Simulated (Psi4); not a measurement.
**C3H7B (SMILES C=CBC): levels of theory compared**

We compute a comparison of 3 runs (B2PLYP/6-31G*, wB97M-V/6-31G*, wB97X/6-31G*) of C3H7B. 

Program for the calculation: Psi4 1.11.

1 further run of the same task is left out (it didn't finish).

### 1 The system as given

The species is C3H7B (11 atoms), meant as a singlet with charge 0. SMILES: `C=CBC`. One bond was lengthened or shortened from a relaxed shape.

Bond lengths: C1–C2 1.337 Å, C2–B3 1.544 Å, B3–C4 1.560 Å, C1–H5 1.087 Å, C1–H6 1.087 Å, C2–H7 1.091 Å, B3–H8 1.203 Å, C4–H9 1.263 Å, C4–H10 1.090 Å, C4–H11 1.098 Å. Some angles: C1–C2–B3 121.1°, C2–B3–C4 121.9°, C1–C2–H7 117.6°, B3–C2–H7 121.2°, C2–C1–H5 123.0°, C2–C1–H6 120.6°, C2–B3–H8 116.7°, C4–B3–H8 121.5°, B3–C4–H9 109.7°, B3–C4–H10 115.5°.

### 2 A single-point energy at B2PLYP/6-31G(d) (density fitting for correlation, spherical functions) (run 1)

input.dat reads:

```
memory 1600 MB

molecule geom {
  0 1
  C     -3.33563117     0.68618601     2.12512364
  C     -1.69459300    -0.29930616     0.47633760
  B      1.13924029     0.38912107     0.57271363
  C      3.08603615    -0.76077728    -1.32003606
  H     -5.33968573     0.23567530     2.11510809
  H     -2.70181703     2.00124642     3.56925234
  H     -2.42837366    -1.61096507    -0.93358707
  H      1.77740080     1.85932799     2.18502796
  H      2.41866047    -0.27268748    -3.55816532
  H      5.03453275    -0.14056917    -1.07285988
  H      3.03822607    -2.83172814    -1.20136126
  units bohr
  symmetry c1
}

set globals {
  puream true
  e_convergence 1e-09
  d_convergence 1e-08
  scf_type pk
  dft_radial_points 99
  dft_spherical_points 590
  num_frozen_docc 4
}

energy_value, wavefunction = energy('b2plyp/6-31G*', return_wfn=True)
print_variables()
```

Started as:

```
$ psi4 -n 1 input.dat output.dat
```

output.dat:

```text
[...]
  Running in c1 symmetry.
[...]
  Nuclear repulsion =   98.188331212326673
[...]
  Multiplicity = 1
[...]
  Nalpha       = 15
  Nbeta        = 15
[...]
    Number of basis functions: 70
[...]
   @RKS iter   1:  -142.81016601097579   -8.25882e-01   7.98813e-03 DIIS/ADIIS
[...]
   @RKS iter  11:  -142.99418531845910   -5.25802e-12   6.16410e-09 DIIS
[...]
    Orbital Energies [Eh]
    ---------------------
    Doubly Occupied:
       1A    -10.632343     2A    -10.596816     3A    -10.596199
       4A     -7.086263     5A     -0.875477     6A     -0.784542
       7A     -0.663561     8A     -0.562548     9A     -0.503931
      10A     -0.477830    11A     -0.443069    12A     -0.429132
      13A     -0.374449    14A     -0.361290    15A     -0.321581
[...]
  @RKS Final Energy:  -142.99418531845910
   => Energetics <=
    Nuclear Repulsion Energy =             98.1883312123266734
    One-Electron Energy =                -385.0570142568747087
    Two-Electron Energy =                 154.8376670356653619
    DFT Exchange-Correlation Energy =     -10.9631693095764273
    Empirical Dispersion Energy =           0.0000000000000000
    VV10 Nonlocal Energy =                  0.0000000000000000
    Total Energy =                       -142.9941853184591025
[...]
 Multipole Moments:
 ------------------------------------------------------------------------------------
     Multipole            Electronic (a.u.)      Nuclear  (a.u.)        Total (a.u.)
 ------------------------------------------------------------------------------------
 L = 1.  Multiply by 2.5417464519 to convert [e a0] to [Debye]
 Dipole X            :         -1.0828541            0.8102135           -0.2726406
 Dipole Y            :          0.4065893           -0.5200830           -0.1134938
 Dipole Z            :          0.9964946           -0.9929732            0.0035214
 Magnitude           :                                                    0.2953407
[...]
```

Wall time 22 s (1 thread of Intel Xeon Platinum 8259CL at 2.50GHz (Skylake/Cascade Lake), shared host); peak memory 0.82 GiB.

### 3 The energy at wB97M-V/6-31G(d) (spherical functions) (run 2)

c3h7b.dat reads:

```
memory 1600 mb

molecule molecule1 {
  0 1
  C
  C 1 1.336913
  B 2 1.544058 1 121.14888
  C 3 1.56038 2 121.8707 1 179.43695
  H 1 1.086979 2 123.02449 3 -179.72302
  H 1 1.086633 5 116.42518 2 -179.87537
  H 2 1.090512 1 117.61317 6 179.93623
  H 3 1.203028 2 116.65593 7 179.70962
  H 4 1.2626 3 109.7354 8 -122.82647
  H 4 1.08995 9 108.3957 3 -126.93287
  H 4 1.097989 10 108.38955 9 112.9385
  symmetry c1
}

set {
  basis                6-31G*
  reference            rks
  puream               true
  e_convergence        1e-09
  d_convergence        1e-08
  scf_type             pk
  dft_radial_points    99
  dft_spherical_points 590
}

e, wfn = energy("wb97m-v", return_wfn=True)
print_variables()
```

Started as:

```
$ psi4 -i c3h7b.dat -o c3h7b.out -n 1
```

c3h7b.out:

```text
[...]
  Running in c1 symmetry.
[...]
  Nuclear repulsion =   98.188344527651438
[...]
  Multiplicity = 1
[...]
  Nalpha       = 15
  Nbeta        = 15
[...]
    Number of basis functions: 70
[...]
   @RKS iter   1:  -143.08286033388438   -9.19241e-01   7.52554e-03 DIIS/ADIIS
[...]
   @RKS iter  12:  -143.24470303475383   -2.38742e-12   3.98341e-09 DIIS
[...]
    Orbital Energies [Eh]
    ---------------------
    Doubly Occupied:
       1A    -10.362511     2A    -10.328836     3A    -10.328295
       4A     -6.886747     5A     -0.881566     6A     -0.797923
       7A     -0.684872     8A     -0.593454     9A     -0.534730
      10A     -0.511404    11A     -0.477343    12A     -0.465960
      13A     -0.408715    14A     -0.395226    15A     -0.373489
[...]
  @RKS Final Energy:  -143.24470303475383
   => Energetics <=
    Nuclear Repulsion Energy =             98.1883445276514379
    One-Electron Energy =                -385.0778861209080333
    Two-Electron Energy =                 159.2203026062720426
    DFT Exchange-Correlation Energy =     -15.6941311349979635
    Empirical Dispersion Energy =           0.0000000000000000
    VV10 Nonlocal Energy =                  0.1186670872286500
    Total Energy =                       -143.2447030347538544
[...]
 Multipole Moments:
 ------------------------------------------------------------------------------------
     Multipole            Electronic (a.u.)      Nuclear  (a.u.)        Total (a.u.)
 ------------------------------------------------------------------------------------
 L = 1.  Multiply by 2.5417464519 to convert [e a0] to [Debye]
 Dipole X            :          0.1227120           -0.0855810            0.0371310
 Dipole Y            :          0.1747701            0.0946323            0.2694024
 Dipole Z            :         -1.4793843            1.3771879           -0.1021964
 Magnitude           :                                                    0.2905176
[...]
```

It took 6.8 min on 1 thread of Intel Xeon Platinum 8259CL at 2.50GHz (Skylake/Cascade Lake), shared host; peak memory 1.2 GiB.

### 4 A single-point energy at wB97X/6-31G(d) (spherical functions) (run 3)

c3h7b.in reads:

```
memory 1.6 GB

molecule molecule1 {
  0 1
  C     -1.765140     0.363114     1.124567
  C     -0.896740    -0.158386     0.252067
  B      0.602860     0.205914     0.303067
  C      1.633060    -0.402586    -0.698533
  H     -2.825640     0.124714     1.119267
  H     -1.429740     1.059014     1.888767
  H     -1.285040    -0.852486    -0.494033
  H      0.940560     0.983914     1.156267
  H      1.279900    -0.144300    -1.882900
  H      2.664160    -0.074386    -0.567733
  H      1.607760    -1.498486    -0.635733
  units angstrom
  symmetry c1
  no_reorient
  no_com
}

set {
  puream               true
  e_convergence        1e-09
  d_convergence        1e-08
  scf_type             pk
  dft_radial_points    99
  dft_spherical_points 590
}

e, wfn = energy('wb97x/6-31G*', return_wfn=True)
```

Started as:

```
$ psi4 c3h7b.in c3h7b.out -n 1
```

c3h7b.out:

```text
[...]
  Running in c1 symmetry.
[...]
  Nuclear repulsion =   98.188331170126943
[...]
  Multiplicity = 1
[...]
  Nalpha       = 15
  Nbeta        = 15
[...]
    Number of basis functions: 70
[...]
   @RKS iter   1:  -143.14847841608719   -9.79455e-01   7.14838e-03 DIIS/ADIIS
[...]
   @RKS iter  12:  -143.29482075233321   -2.95586e-12   3.59029e-09 DIIS
[...]
    Orbital Energies [Eh]
    ---------------------
    Doubly Occupied:
       1A    -10.276071     2A    -10.244131     3A    -10.242882
       4A     -6.825011     5A     -0.891432     6A     -0.810236
       7A     -0.694508     8A     -0.602638     9A     -0.541784
      10A     -0.520288    11A     -0.485204    12A     -0.473905
      13A     -0.416376    14A     -0.403709    15A     -0.378698
[...]
  @RKS Final Energy:  -143.29482075233321
   => Energetics <=
    Nuclear Repulsion Energy =             98.1883311701269434
    One-Electron Energy =                -385.1553029106157169
    Two-Electron Energy =                 159.1648523006297751
    DFT Exchange-Correlation Energy =     -15.4927013124742334
    Empirical Dispersion Energy =           0.0000000000000000
    VV10 Nonlocal Energy =                  0.0000000000000000
    Total Energy =                       -143.2948207523332087
[...]
 Multipole Moments:
 ------------------------------------------------------------------------------------
     Multipole            Electronic (a.u.)      Nuclear  (a.u.)        Total (a.u.)
 ------------------------------------------------------------------------------------
 L = 1.  Multiply by 2.5417464519 to convert [e a0] to [Debye]
 Dipole X            :          3.9174776           -4.1699831           -0.2525055
 Dipole Y            :          0.9353883           -1.0574794           -0.1220911
 Dipole Z            :        -11.6789510           11.6555341           -0.0234169
 Magnitude           :                                                    0.2814491
[...]
```

Run time: 29 s. Hardware: 1 thread of Intel Xeon Platinum 8259CL at 2.50GHz (Skylake/Cascade Lake), shared host; peak memory 0.84 GiB.

### 5 The series

```csv
run,level,fitting correlation,frozen core orbitals,energy (Eh),HOMO energy (eV),LUMO energy (eV),HOMO–LUMO gap (eV),wall time
1,"B2PLYP/6-31G* (density fitting for correlation, spherical functions)",density fitting,4,-143.144678,-8.75,0.21,8.96,22 s
2,wB97M-V/6-31G* (spherical functions),–,0,-143.244703,-10.16,0.86,11.03,6.8 min
3,wB97X/6-31G* (spherical functions),–,0,-143.294821,-10.30,0.99,11.30,29 s
```

### 6 Summary of results

| quantity | value |
| --- | --- |
| run 3: total energy | -143.29482 Eh |
| run 3: dipole moment | 0.72 D |
| run 3: HOMO energy | -10.30 eV |
| run 3: LUMO energy | 0.99 eV |
| run 3: HOMO–LUMO gap | 11.30 eV |

**Reading.** The HOMO–LUMO gap runs from 8.96 eV (B2PLYP/6-31G*) to 11.30 eV (wB97X/6-31G*). A double hybrid's value is that of its SCF part. Totals of different functionals can't be ranked against each other. All runs together took 7.7 min, the longest 6.8 min.
